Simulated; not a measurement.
# Er2C: the cost of one run

Computed with an electronic-structure code (DFT PBE, scalar-relativistic, plane waves, PAW; 4f electrons in the core of a trivalent norm-conserving potential, unless a step's input says otherwise).

## Step 1: Starting point

The structure is tetragonal, space group P4/mmm (No. 123). Conventional cell: a = 3.629 Å, b = 3.629 Å, c = 5.137 Å, α = 90.00°, β = 90.00°, γ = 90.00°. Er (site symmetry mmm) has 4 Er at 2.57 Å and 4 C at 3.14 Å in its first shell of neighbours. C (site symmetry 4/mmm) is surrounded by 8 Er at 3.14 Å.

Coordinates:

```xyz
3
Lattice="3.6287 0.0000 0.0000 0.0000 3.6287 0.0000 0.0000 0.0000 5.1369" Properties=species:S:1:pos:R:3 pbc="T T T"
Er    1.8144    0.0000    2.5684
Er    0.0000    1.8144    2.5684
C     1.8144    1.8144    0.0000
```

The cell is invented: random cell by space group and Wyckoff sites (P4/mmm, No. 123). Its size is a rough estimate.

## Step 2: Probe: one point on a coarse mesh

Contents of input.yaml:

```yaml
crystal:
  lattice:
    - [3.62874775, 0.0, 0.0]
    - [0.0, 3.62874775, 0.0]
    - [0.0, 0.0, 5.13688607]
  atoms:
    - { symbol: Er, position: [0.5, 0.0, 0.5] }
    - { symbol: Er, position: [0.0, 0.5, 0.5] }
    - { symbol: C, position: [0.5, 0.5, 0.0] }
basis:
  ecutwfc: 770
kpoints:
  mp_grid: { grid: [6, 6, 4] }
hamiltonian:
  xc: pbe
  pseudopotentials:
    kind: paw
    paw: { Er: "pseudopotentials/pbe/nc/lanthanide_3plus/Er.nc.paw" }
scf:
  occupations: { method: gaussian, width: 0.1 }
  lower_state_search: "off"
output:
  forces: true
  stress: true
  eigenvalues: true
```

Run with:

```sh
$ dft run input.yaml --threads 1 --pin off --max-ram 2560MiB --backend cpu --events-out ev --progress --plain --runs-dir out
```

What time and memory should one allow on 1 thread of Arm Neoverse N1, shared host?

About 11 s, with a peak of 0.35 GiB.
